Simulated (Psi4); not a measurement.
**GeH3O (SMILES [O][GeH3]): UPBE0/def2-TZVP**

Aim: the vertical doublet–quartet gap of GeH3O at UPBE0/def2-TZVP, from 2 runs. 

The calculation is run with Psi4 1.11.

1 further run of the same task is left out (it didn't finish).

**1. Starting point**

GeH3O: 5 atoms, total charge 0, spin state doublet. As SMILES, `[O][GeH3]`. The shape is that of a PBE0-D4/def2-TZVP optimisation.

Bond lengths: O1–Ge2 1.795 Å, Ge2–H3 1.536 Å, Ge2–H4 1.536 Å, Ge2–H5 1.537 Å. Angles: O1–Ge2–H3 109.7°, O1–Ge2–H4 109.7°, O1–Ge2–H5 102.4°, H3–Ge2–H4 111.5°, H3–Ge2–H5 111.6°, H4–Ge2–H5 111.6°.

**2. The energy at UPBE0/def2-TZVP**

Input file job.dat:

```
memory 2200 MB

molecule molecule1 {
  0 2
  O     -2.72857555     0.79103936     1.46888412
  Ge     0.13662720    -0.10639158    -0.10752542
  H     -0.30651358    -0.17234302    -2.97575173
  H      1.03556992    -2.67982062     0.89100587
  H      1.95718935     2.02843202     0.64515250
  units bohr
  symmetry c1
  no_reorient
  no_com
}

set {
  basis                def2-TZVP
  reference            uks
  puream               true
  e_convergence        1e-09
  d_convergence        1e-08
  scf_type             pk
  dft_radial_points    99
  dft_spherical_points 590
  maxiter              100
}

e, wfn = energy('pbe0', return_wfn=True)
oeprop(wfn, 'MAYER_INDICES', 'WIBERG_LOWDIN_INDICES', 'DIPOLE')
```

Launch:

```bash
$ psi4 -n 1 job.dat job.out
```

job.out:

```text
[...]
  Running in c1 symmetry.
[...]
  Nuclear repulsion =  113.909881341768397
[...]
  Multiplicity = 2
[...]
  Nalpha       = 22
  Nbeta        = 21
[...]
    Number of basis functions: 97
[...]
   @UKS iter   1: -2152.04466948105892   -1.91228e+00   3.17903e-02 DIIS/ADIIS
[...]
   @UKS iter  18: -2153.63816672952044   -4.32010e-11   9.30494e-09 DIIS
[...]
   @S^2 Observed:                7.542082840E-01
[...]
    Orbital Energies [Eh]
    ---------------------
    Alpha Occupied:
       1A   -399.119354     2A    -49.936920     3A    -44.417943
       4A    -44.417269     5A    -44.417026     6A    -19.255616
       7A     -6.306808     8A     -4.463087     9A     -4.461053
      10A     -4.460305    11A     -1.264448    12A     -1.259296
      13A     -1.257712    14A     -1.255844    15A     -1.255439
      16A     -0.994645    17A     -0.577749    18A     -0.441469
      19A     -0.396445    20A     -0.394064    21A     -0.361032
      22A     -0.327310
    Alpha Virtual:
      23A      0.002904    24A      0.032128    25A      0.058247
[...]
  @UKS Final Energy: -2153.63816672952044
   => Energetics <=
    Nuclear Repulsion Energy =            113.9098813417683971
    One-Electron Energy =               -3226.8672274969203499
    Two-Electron Energy =                1026.0201262111643246
    DFT Exchange-Correlation Energy =     -66.7009467855332616
    Empirical Dispersion Energy =           0.0000000000000000
    VV10 Nonlocal Energy =                  0.0000000000000000
    Total Energy =                      -2153.6381667295208899
[...]
 Multipole Moments:
 ------------------------------------------------------------------------------------
     Multipole            Electronic (a.u.)      Nuclear  (a.u.)        Total (a.u.)
 ------------------------------------------------------------------------------------
 L = 1.  Multiply by 2.5417464519 to convert [e a0] to [Debye]
 Dipole X            :         15.4494663          -14.7702883            0.6791780
 Dipole Y            :         -2.3100901            2.1000527           -0.2100374
 Dipole Z            :         -7.2426203            6.8706662           -0.3719541
 Magnitude           :                                                    0.8023393
[...]
```

Run time: 18 s. Hardware: 1 thread of Intel Xeon 6975P-C (Granite Rapids), shared host; peak memory 1.1 GiB.

**3. The quartet: energy and gradient at UPBE0/def2-TZVP**

Input file geh3o.dat:

```
memory 2200 mb

molecule {
  0 4
  O     -1.443900     0.418600     0.777300
  Ge     0.072300    -0.056300    -0.056900
  H     -0.162200    -0.091200    -1.574700
  H      0.548000    -1.418100     0.471500
  H      1.035700     1.073400     0.341400
  symmetry c1
  no_reorient
  no_com
}

set {
  reference uks
  puream true
  e_convergence 1e-09
  d_convergence 1e-08
  scf_type pk
  dft_radial_points 99
  dft_spherical_points 590
  maxiter 100
}

energy_value, wavefunction = gradient("pbe0/def2-TZVP", return_wfn=True)
oeprop(wavefunction, "LOWDIN_CHARGES", "WIBERG_LOWDIN_INDICES", "MULLIKEN_CHARGES", title="PBE0")
print_variables()
```

Launch:

```bash
$ psi4 geh3o.dat geh3o.out -n 1
```

geh3o.out:

```text
[...]
  Running in c1 symmetry.
[...]
  Nuclear repulsion =  113.909881399441815
[...]
  Multiplicity = 4
[...]
  Nalpha       = 23
  Nbeta        = 20
[...]
    Number of basis functions: 97
[...]
   @UKS iter   1: -2151.63494777011829   -1.50256e+00   3.27920e-02 ADIIS/DIIS
[...]
   @UKS iter  17: -2153.40787526683016   -2.27374e-12   3.56555e-09 DIIS
[...]
   @S^2 Observed:                3.761543386E+00
[...]
    Orbital Energies [Eh]
    ---------------------
    Alpha Occupied:
       1A   -399.110381     2A    -49.929079     3A    -44.410064
       4A    -44.409353     5A    -44.409220     6A    -19.391126
       7A     -6.299775     8A     -4.455978     9A     -4.453899
      10A     -4.453708    11A     -1.263526    12A     -1.252359
      13A     -1.251567    14A     -1.249106    15A     -1.248546
      16A     -1.118886    17A     -0.610500    18A     -0.530475
      19A     -0.530284    20A     -0.481056    21A     -0.385054
      22A     -0.382995    23A     -0.089327
    Alpha Virtual:
      24A      0.022315    25A      0.045353    26A      0.047909
[...]
  @UKS Final Energy: -2153.40787526683016
   => Energetics <=
    Nuclear Repulsion Energy =            113.9098813994418151
    One-Electron Energy =               -3226.0197826286025702
    Two-Electron Energy =                1025.3324678339401999
    DFT Exchange-Correlation Energy =     -66.6304418716094915
    Empirical Dispersion Energy =           0.0000000000000000
    VV10 Nonlocal Energy =                  0.0000000000000000
    Total Energy =                      -2153.4078752668297057
[...]
 Multipole Moments:
 ------------------------------------------------------------------------------------
     Multipole            Electronic (a.u.)      Nuclear  (a.u.)        Total (a.u.)
 ------------------------------------------------------------------------------------
 L = 1.  Multiply by 2.5417464519 to convert [e a0] to [Debye]
 Dipole X            :         14.5611563          -14.7702884           -0.2091321
 Dipole Y            :         -1.9557319            2.1000526            0.1443207
 Dipole Z            :         -6.7044947            6.8706662            0.1661716
 Magnitude           :                                                    0.3036078
[...]
  -Total Gradient:
     Atom            X                  Y                   Z
    ------   -----------------  -----------------  -----------------
       1        0.074072085859    -0.029734347875    -0.044990659876
       2       -0.074860782556     0.034179283498     0.048141173587
       3       -0.000987248890    -0.000624028795     0.001359151556
       4       -0.001625651426     0.000568945465    -0.000483251859
       5        0.003404739501    -0.004390281104    -0.004027795648
[...]
  Mulliken Charges: (a.u.)
   Center  Symbol    Alpha    Beta     Spin     Total
       1     O     4.64207  3.11334  1.52872  0.24459
       2    GE    16.84508 15.72776  1.11732 -0.57284
       3     H     0.50209  0.38827  0.11382  0.10965
       4     H     0.50210  0.38824  0.11386  0.10965
       5     H     0.50867  0.38238  0.12628  0.10895
   Total alpha = 23.00000, Total beta = 20.00000, Total charge =  0.00000
  Lowdin Charges: (a.u.)
   Center  Symbol    Alpha    Beta     Spin     Total
       1     O     4.75853  3.07092  1.68761  0.17054
[...]
```

Wall time 23 s (1 thread of Intel Xeon 6975P-C (Granite Rapids), shared host); peak memory 1.1 GiB.

**4. Outcome**

Level: UPBE0/def2-TZVP.

```
                                        quantity           value
                           doublet: total energy  -2153.63817 Eh
                          doublet: dipole moment          2.04 D
     doublet: HOMO energy (highest over α and β)        -8.38 eV
      doublet: LUMO energy (lowest over α and β)        -4.08 eV
                                   doublet: ⟨S²⟩           0.754
                           quartet: total energy  -2153.40788 Eh
                          quartet: dipole moment          0.77 D
     quartet: HOMO energy (highest over α and β)        -2.43 eV
                                   quartet: ⟨S²⟩           3.762
               quartet: largest force on an atom      4.903 eV/Å
vertical energy of the quartet above the doublet        6.267 eV
```

At this shape the quartet lies 6.27 eV (145 kcal/mol) above the doublet. Mulliken charges (quartet) run from -0.57 on Ge2 to +0.24 on O1.
